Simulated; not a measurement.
**A spherical jellium cluster from 7 to 10 electrons**

Aim: add electrons one at a time to a jellium sphere with rs = 3.48 bohr, try the lowest free levels for each, keep the configuration of least energy, and see where shells close. The background charge grows with the count, so each cluster is neutral; its cation and anion are computed too.

The numbers are computed with a radial solver (version 2): non-relativistic spin-polarised Kohn-Sham, LDA (Slater exchange, Perdew-Wang correlation), spherically averaged shells.

### Step 1. What is given

```
well                     : a jellium sphere with rs = 3.48 bohr
functional               : LDA (Slater exchange, Perdew-Wang correlation)
levels                   : named by radial order: 1s, 1p, 1d, 2s, 1f and so on
units                    : hartree and bohr; summary energies in eV
configuration carried in : 1s2 1p(up 3, down 1) (N = 6, energy -0.346417)
```

The runs follow, count by count.

### Step 2. N = 7

Trying: add 1p down. The run's settings:

```ini
kind = jellium
xc = PW
rs = 3.48  # bohr
electrons = 7
background = 7  # e
configuration = 1s2 1p(up 3, down 2)
```

Command:

```bash
$ python run_model.py task.json out
```

task.json names the series; the program runs every candidate in turn, and a move starts from the lowest state found so far. In the records, mag is the spin moment and err the last SCF error.

The program writes no log. Results of the run, from its result record (rounded, main fields):

```text
{
  "status": "converged",
  "energy_total [hartree]": -0.427786414,
  "energy_kinetic [hartree]": 0.5445884,
  "energy_external [hartree]": -8.521258,
  "energy_hartree [hartree]": 4.131125,
  "energy_xc [hartree]": -0.998645,
  "energy_background [hartree]": 4.416403,
  "orbitals [level, occupation, hartree, mean radius in bohr]": [
    ["1s up", 1, -0.193343, 4.51247],
    ["1p up", 3, -0.129873, 5.63246],
    ["1s down", 1, -0.185258, 4.5241],
    ["1p down", 2, -0.122182, 5.69258]
  ],
  "r2_mean [bohr^2]": 31.93973,
  "mag [bohr magneton]": 1,
  "err": 7.9e-10,
  "spill_out [electrons]": 1.557222
}
```

Trying: add 1d up. Changed: configuration = 1s2 1p(up 3, down 1) 1d(up 1, down 0).

Result:

```text
{
  "status": "converged",
  "energy_total [hartree]": -0.370418542,
  "energy_kinetic [hartree]": 0.5957466,
  "energy_external [hartree]": -8.454812,
  "energy_hartree [hartree]": 4.069756,
  "energy_xc [hartree]": -0.9975125,
  "energy_background [hartree]": 4.416403,
  "orbitals [level, occupation, hartree, mean radius in bohr]": [
    ["1s up", 1, -0.208843, 4.45768],
    ["1p up", 3, -0.143782, 5.54853],
    ["1d up", 1, -0.0702511, 6.71762],
    ["1s down", 1, -0.187039, 4.4205],
    ["1p down", 1, -0.121157, 5.65691]
  ],
  "r2_mean [bohr^2]": 33.13521,
  "mag [bohr magneton]": 3,
  "err": 4.5e-10,
  "spill_out [electrons]": 1.674389
}
```

Trying: add 2s up. Changed: configuration = 1s2 1p(up 3, down 1) 2s(up 1, down 0).

Result:

```text
{
  "status": "converged",
  "energy_total [hartree]": -0.357795908,
  "energy_kinetic [hartree]": 0.5633896,
  "energy_external [hartree]": -8.371668,
  "energy_hartree [hartree]": 4.005101,
  "energy_xc [hartree]": -0.9710213,
  "energy_background [hartree]": 4.416403,
  "orbitals [level, occupation, hartree, mean radius in bohr]": [
    ["1s up", 1, -0.21672, 4.45876],
    ["1p up", 3, -0.151708, 5.56212],
    ["2s up", 1, -0.0661865, 7.21909],
    ["1s down", 1, -0.193024, 4.58098],
    ["1p down", 1, -0.131396, 5.68467]
  ],
  "r2_mean [bohr^2]": 35.60301,
  "mag [bohr magneton]": 3,
  "err": 8.1e-10,
  "spill_out [electrons]": 1.881465
}
```

The cation, at the same background. Changed: electrons = 6, configuration = 1s2 1p(up 3, down 1).

Result:

```text
{
  "status": "converged",
  "energy_total [hartree]": -0.24431098,
  "energy_kinetic [hartree]": 0.5124228,
  "energy_external [hartree]": -7.534529,
  "energy_hartree [hartree]": 3.235279,
  "energy_xc [hartree]": -0.8738865,
  "energy_background [hartree]": 4.416403,
  "orbitals [level, occupation, hartree, mean radius in bohr]": [
    ["1s up", 1, -0.333852, 4.32077],
    ["1p up", 3, -0.264515, 5.30721],
    ["1s down", 1, -0.315152, 4.33044],
    ["1p down", 1, -0.246242, 5.39967]
  ],
  "r2_mean [bohr^2]": 27.93663,
  "mag [bohr magneton]": 2,
  "err": 1.8e-09,
  "spill_out [electrons]": 0.9717191
}
```

The anion, at the same background. Changed: electrons = 8, configuration = 1s2 1p6.

Result:

```text
{
  "status": "converged",
  "energy_total [hartree]": -0.492421023,
  "energy_kinetic [hartree]": 0.556976,
  "energy_external [hartree]": -9.401626,
  "energy_hartree [hartree]": 5.049048,
  "energy_xc [hartree]": -1.113222,
  "energy_background [hartree]": 4.416403,
  "orbitals [level, occupation, hartree, mean radius in bohr]": [
    ["1s up", 1, -0.0681213, 4.6836],
    ["1p up", 3, -0.00950239, 6.05396],
    ["1s down", 1, -0.0681213, 4.6836],
    ["1p down", 3, -0.00950239, 6.05396]
  ],
  "r2_mean [bohr^2]": 37.11842,
  "mag [bohr magneton]": 0,
  "err": 1.1e-11,
  "spill_out [electrons]": 2.322963
}
```

| candidate | configuration | above the lowest (eV) |
| --- | --- | --- |
| add 1p down | 1s2 1p(up 3, down 2) | lowest |
| add 1d up | 1s2 1p(up 3, down 1) 1d(up 1, down 0) | 1.56 |
| add 2s up | 1s2 1p(up 3, down 1) 2s(up 1, down 0) | 1.90 |

Kept: 1s2 1p(up 3, down 2).

### Step 3. Electron number 8

Trying: add 1p down. The run's settings:

```ini
kind = jellium
xc = PW
rs = 3.48  # bohr
electrons = 8
background = 8  # e
configuration = 1s2 1p6
```

The program writes no log. Results of the run, from its result record (rounded, main fields):

```text
{
  "status": "converged",
  "energy_total [hartree]": -0.521265334,
  "energy_kinetic [hartree]": 0.6044567,
  "energy_external [hartree]": -10.70256,
  "energy_hartree [hartree]": 5.212911,
  "energy_xc [hartree]": -1.153311,
  "energy_background [hartree]": 5.517241,
  "orbitals [level, occupation, hartree, mean radius in bohr]": [
    ["1s up", 1, -0.190634, 4.68272],
    ["1p up", 3, -0.131649, 5.7979],
    ["1s down", 1, -0.190634, 4.68272],
    ["1p down", 3, -0.131649, 5.7979]
  ],
  "r2_mean [bohr^2]": 34.01303,
  "mag [bohr magneton]": 0,
  "err": 6.3e-10,
  "spill_out [electrons]": 1.662012,
  "alpha [bohr^3]": 511.3468
}
```

Trying: add 1d up. Changed: configuration = 1s2 1p(up 3, down 2) 1d(up 1, down 0).

Result:

```text
{
  "status": "converged",
  "energy_total [hartree]": -0.45919516,
  "energy_kinetic [hartree]": 0.6540223,
  "energy_external [hartree]": -10.63551,
  "energy_hartree [hartree]": 5.149978,
  "energy_xc [hartree]": -1.144922,
  "energy_background [hartree]": 5.517241,
  "orbitals [level, occupation, hartree, mean radius in bohr]": [
    ["1s up", 1, -0.205013, 4.62929],
    ["1p up", 3, -0.144642, 5.71691],
    ["1d up", 1, -0.0751697, 6.82362],
    ["1s down", 1, -0.193071, 4.58608],
    ["1p down", 2, -0.131677, 5.75584]
  ],
  "r2_mean [bohr^2]": 35.01754,
  "mag [bohr magneton]": 2,
  "err": 2.7e-10,
  "spill_out [electrons]": 1.772308
}
```

Trying: add 1d down. Changed: configuration = 1s2 1p(up 3, down 2) 1d(up 0, down 1).

Result:

```text
{
  "status": "converged",
  "energy_total [hartree]": -0.453484816,
  "energy_kinetic [hartree]": 0.6515336,
  "energy_external [hartree]": -10.62829,
  "energy_hartree [hartree]": 5.143487,
  "energy_xc [hartree]": -1.137459,
  "energy_background [hartree]": 5.517241,
  "orbitals [level, occupation, hartree, mean radius in bohr]": [
    ["1s up", 1, -0.201882, 4.57249],
    ["1p up", 3, -0.140057, 5.6941],
    ["1s down", 1, -0.198475, 4.64538],
    ["1p down", 2, -0.138562, 5.77108],
    ["1d down", 1, -0.0704601, 6.92337]
  ],
  "r2_mean [bohr^2]": 35.16099,
  "mag [bohr magneton]": 0,
  "err": 5.6e-10,
  "spill_out [electrons]": 1.785313
}
```

The cation, at the same background. Changed: electrons = 7, configuration = 1s2 1p(up 2, down 3).

Result:

```text
{
  "status": "converged",
  "energy_total [hartree]": -0.329111072,
  "energy_kinetic [hartree]": 0.576136,
  "energy_external [hartree]": -9.615719,
  "energy_hartree [hartree]": 4.214335,
  "energy_xc [hartree]": -1.021104,
  "energy_background [hartree]": 5.517241,
  "orbitals [level, occupation, hartree, mean radius in bohr]": [
    ["1s up", 1, -0.317816, 4.50695],
    ["1p up", 2, -0.254099, 5.53517],
    ["1s down", 1, -0.326063, 4.49872],
    ["1p down", 3, -0.262081, 5.49211]
  ],
  "r2_mean [bohr^2]": 30.34686,
  "mag [bohr magneton]": -1,
  "err": 6.5e-11,
  "spill_out [electrons]": 1.089583
}
```

The anion, at the same background (1s2 1p6 1d(up 1, down 0)): an occupied level came out unbound, so its energy isn't used.

| candidate | configuration | above the lowest (eV) |
| --- | --- | --- |
| add 1p down | 1s2 1p6 | lowest |
| add 1d up | 1s2 1p(up 3, down 2) 1d(up 1, down 0) | 1.69 |
| add 1d down | 1s2 1p(up 3, down 2) 1d(up 0, down 1) | 1.84 |

Lowest: 1s2 1p6.

From the same record, its empty bound levels (hartree) and its density (bohr, e/bohr³):

```text
empty: [["1d up", -0.064177], ["2s up", -0.050228], ["1d down", -0.064177], ["2s down", -0.050228]]
r: [0.2333, 0.8195, 1.406, 1.992, 2.578, 3.164, 3.75, 4.337, 4.923, 5.509, 6.095, 6.681, 7.268, 7.854, 8.44, 9.026, 9.612, 10.2, 10.78, 11.37]
n: [0.003854, 0.004157, 0.004733, 0.005454, 0.006148, 0.006632, 0.006753, 0.006424, 0.005662, 0.00459, 0.003409, 0.00232, 0.001461, 0.0008702, 0.0004974, 0.0002758, 0.0001496, 7.955e-05, 4.213e-05, 2.185e-05]
```

### Step 4. 9 electrons

Trying: add 1d up. The run's settings:

```ini
kind = jellium
xc = PW
rs = 3.48  # bohr
electrons = 9
background = 9  # e
configuration = 1s2 1p6 1d(up 1, down 0)
```

The program writes no log. Results of the run, from its result record (rounded, main fields):

```text
{
  "status": "converged",
  "energy_total [hartree]": -0.558633351,
  "energy_kinetic [hartree]": 0.7078162,
  "energy_external [hartree]": -13.01463,
  "energy_hartree [hartree]": 6.333092,
  "energy_xc [hartree]": -1.298829,
  "energy_background [hartree]": 6.71392,
  "orbitals [level, occupation, hartree, mean radius in bohr]": [
    ["1s up", 1, -0.200856, 4.79898],
    ["1p up", 3, -0.144654, 5.88752],
    ["1d up", 1, -0.0790072, 6.94785],
    ["1s down", 1, -0.196878, 4.7432],
    ["1p down", 3, -0.139391, 5.87021]
  ],
  "r2_mean [bohr^2]": 36.87459,
  "mag [bohr magneton]": 1,
  "err": 1.5e-11,
  "spill_out [electrons]": 1.860557
}
```

Trying: add 2s up. Changed: configuration = 1s2 1p6 2s(up 1, down 0).

Result:

```text
{
  "status": "converged",
  "energy_total [hartree]": -0.542137429,
  "energy_kinetic [hartree]": 0.6839665,
  "energy_external [hartree]": -12.9316,
  "energy_hartree [hartree]": 6.265661,
  "energy_xc [hartree]": -1.27409,
  "energy_background [hartree]": 6.71392,
  "orbitals [level, occupation, hartree, mean radius in bohr]": [
    ["1s up", 1, -0.206909, 4.80498],
    ["1p up", 3, -0.150858, 5.90607],
    ["2s up", 1, -0.0692684, 7.10986],
    ["1s down", 1, -0.200854, 4.93465],
    ["1p down", 3, -0.147652, 5.91687]
  ],
  "r2_mean [bohr^2]": 38.54804,
  "mag [bohr magneton]": 1,
  "err": 2.4e-11,
  "spill_out [electrons]": 2.069132
}
```

Trying: move 1d up to 2s up: the same state as a run above.

The cation, at the same background. Changed: electrons = 8, configuration = 1s2 1p6.

Result:

```text
{
  "status": "converged",
  "energy_total [hartree]": -0.425717306,
  "energy_kinetic [hartree]": 0.6350076,
  "energy_external [hartree]": -11.90024,
  "energy_hartree [hartree]": 5.301179,
  "energy_xc [hartree]": -1.175587,
  "energy_background [hartree]": 6.71392,
  "orbitals [level, occupation, hartree, mean radius in bohr]": [
    ["1s up", 1, -0.318326, 4.67299],
    ["1p up", 3, -0.259016, 5.67471],
    ["1s down", 1, -0.318326, 4.67299],
    ["1p down", 3, -0.259016, 5.67471]
  ],
  "r2_mean [bohr^2]": 32.58713,
  "mag [bohr magneton]": 0,
  "err": 2.5e-10,
  "spill_out [electrons]": 1.193425
}
```

The anion, at the same background (1s2 1p6 1d(up 2, down 0)): an occupied level came out unbound, so its energy isn't used.

| candidate | configuration | above the lowest (eV) |
| --- | --- | --- |
| add 1d up | 1s2 1p6 1d(up 1, down 0) | lowest |
| add 2s up | 1s2 1p6 2s(up 1, down 0) | 0.449 |
| move 1d up to 2s up | 1s2 1p6 2s(up 1, down 0) | 0.449 |

Kept: 1s2 1p6 1d(up 1, down 0).

### Step 5. Electron number 10

Trying: add 1d up. The run's settings:

```ini
kind = jellium
xc = PW
rs = 3.48  # bohr
electrons = 10
background = 10  # e
configuration = 1s2 1p6 1d(up 2, down 0)
```

The program writes no log. Results of the run, from its result record (rounded, main fields):

```text
{
  "status": "converged",
  "energy_total [hartree]": -0.607667409,
  "energy_kinetic [hartree]": 0.8087764,
  "energy_external [hartree]": -15.52782,
  "energy_hartree [hartree]": 7.560758,
  "energy_xc [hartree]": -1.452121,
  "energy_background [hartree]": 8.002739,
  "orbitals [level, occupation, hartree, mean radius in bohr]": [
    ["1s up", 1, -0.207994, 4.912],
    ["1p up", 3, -0.154327, 5.9829],
    ["1d up", 2, -0.0906241, 6.97349],
    ["1s down", 1, -0.200343, 4.80611],
    ["1p down", 3, -0.144368, 5.95512]
  ],
  "r2_mean [bohr^2]": 39.28996,
  "mag [bohr magneton]": 2,
  "err": 4.6e-11,
  "spill_out [electrons]": 2.020284
}
```

Trying: add 1d down. Changed: configuration = 1s2 1p6 1d(up 1, down 1).

Result:

```text
{
  "status": "converged",
  "energy_total [hartree]": -0.602486301,
  "energy_kinetic [hartree]": 0.8069332,
  "energy_external [hartree]": -15.52199,
  "energy_hartree [hartree]": 7.555378,
  "energy_xc [hartree]": -1.445551,
  "energy_background [hartree]": 8.002739,
  "orbitals [level, occupation, hartree, mean radius in bohr]": [
    ["1s up", 1, -0.204914, 4.86023],
    ["1p up", 3, -0.15013, 5.96861],
    ["1d up", 1, -0.0861821, 6.99746],
    ["1s down", 1, -0.204914, 4.86023],
    ["1p down", 3, -0.15013, 5.96861],
    ["1d down", 1, -0.0861821, 6.99746]
  ],
  "r2_mean [bohr^2]": 39.37511,
  "mag [bohr magneton]": 0,
  "err": 1.5e-12,
  "spill_out [electrons]": 2.028925
}
```

Trying: add 2s up. Changed: configuration = 1s2 1p6 1d(up 1, down 0) 2s(up 1, down 0).

Result:

```text
{
  "status": "converged",
  "energy_total [hartree]": -0.588670687,
  "energy_kinetic [hartree]": 0.7887769,
  "energy_external [hartree]": -15.45119,
  "energy_hartree [hartree]": 7.498361,
  "energy_xc [hartree]": -1.427356,
  "energy_background [hartree]": 8.002739,
  "orbitals [level, occupation, hartree, mean radius in bohr]": [
    ["1s up", 1, -0.212886, 4.9282],
    ["1p up", 3, -0.159577, 6.00466],
    ["1d up", 1, -0.0963325, 6.99684],
    ["2s up", 1, -0.0771843, 6.87969],
    ["1s down", 1, -0.20255, 5.02819],
    ["1p down", 3, -0.151308, 6.01444]
  ],
  "r2_mean [bohr^2]": 40.55731,
  "mag [bohr magneton]": 2,
  "err": 7.3e-11,
  "spill_out [electrons]": 2.225363
}
```

Trying: move 1d up to 1d down: the same state as a run above.

The cation, at the same background. Changed: electrons = 9, configuration = 1s2 1p6 1d(up 1, down 0).

Result:

```text
{
  "status": "converged",
  "energy_total [hartree]": -0.4633703,
  "energy_kinetic [hartree]": 0.7422837,
  "energy_external [hartree]": -14.31966,
  "energy_hartree [hartree]": 6.434569,
  "energy_xc [hartree]": -1.3233,
  "energy_background [hartree]": 8.002739,
  "orbitals [level, occupation, hartree, mean radius in bohr]": [
    ["1s up", 1, -0.323481, 4.79912],
    ["1p up", 3, -0.267242, 5.79427],
    ["1d up", 1, -0.19918, 6.65399],
    ["1s down", 1, -0.319115, 4.74533],
    ["1p down", 3, -0.261615, 5.77845]
  ],
  "r2_mean [bohr^2]": 35.36882,
  "mag [bohr magneton]": 1,
  "err": 1.9e-10,
  "spill_out [electrons]": 1.36947
}
```

The anion, at the same background (1s2 1p6 1d(up 3, down 0)): an occupied level came out unbound, so its energy isn't used.

| candidate | configuration | above the lowest (eV) |
| --- | --- | --- |
| add 1d up | 1s2 1p6 1d(up 2, down 0) | lowest |
| add 1d down | 1s2 1p6 1d(up 1, down 1) | 0.141 |
| add 2s up | 1s2 1p6 1d(up 1, down 0) 2s(up 1, down 0) | 0.517 |
| move 1d up to 1d down | 1s2 1p6 1d(up 1, down 1) | 0.141 |

The series goes on from 1s2 1p6 1d(up 2, down 0).

### Step 6. Trends over these counts

| N | configuration | unpaired | E/N (eV) | ionisation (eV) | affinity (eV) | second difference (eV) | spill-out (e) |
| --- | --- | --- | --- | --- | --- | --- | --- |
| 7 | 1s2 1p(up 3, down 2) | 1 | -1.663 | 4.99 | 1.76 | -0.330 | 1.56 |
| 8 | 1s2 1p6 | 0 | -1.773 | 5.23 | - | 1.527 | 1.66 |
| 9 | 1s2 1p6 1d(up 1, down 0) | 1 | -1.689 | 3.62 | - | -0.317 | 1.86 |
| 10 | 1s2 1p6 1d(up 2, down 0) | 2 | -1.654 | 3.93 | - | - | 2.02 |

The second difference is E(N+1) + E(N-1) - 2E(N) of neutral clusters.

Density of N = 10:

r (bohr), 1000 × density and a bar:
```
     0.25       3.50 ################
     1.20       4.04 ##################
     2.14       5.06 #######################
     3.09       6.11 ############################
     4.03       6.63 ##############################
     4.98       6.18 ############################
     5.92       4.77 ######################
     6.87       2.97 #############
     7.81       1.50 #######
     8.76       0.66 ###
     9.70       0.26 #
    10.65       0.10 
    11.59       0.04 
    12.54       0.01
```

### Step 7. Summary of results

| quantity | value |
| --- | --- |
| closed shells at N | 8 |
| largest second difference | 1.53 eV at N = 8 (of N = 7 to 9) |
| most unpaired electrons | 2 at N = 10 |
| ionisation energies | 3.62 to 5.23 eV |
| polarisability at N = 8 | 511.3 bohr³ |
| configuration at N = 10 | 1s2 1p6 1d(up 2, down 0) |

All occupied shells are full at N = 8, and the second difference peaks there. The largest moment in range is 2, first at N = 10: exchange favours parallel spins in open shells. The polarisability at N = 8 is 1.52 times the classical R³, since electrons spill past the background. The anion gave no bound, converged state at N = 8, 9 and 10; semilocal functionals bind extra electrons too weakly, through self-interaction. The ions keep the filling of the neutral cluster, less or plus one electron, without a search of their own. Only a few candidates are tried at each count, so a lower state may have been missed.
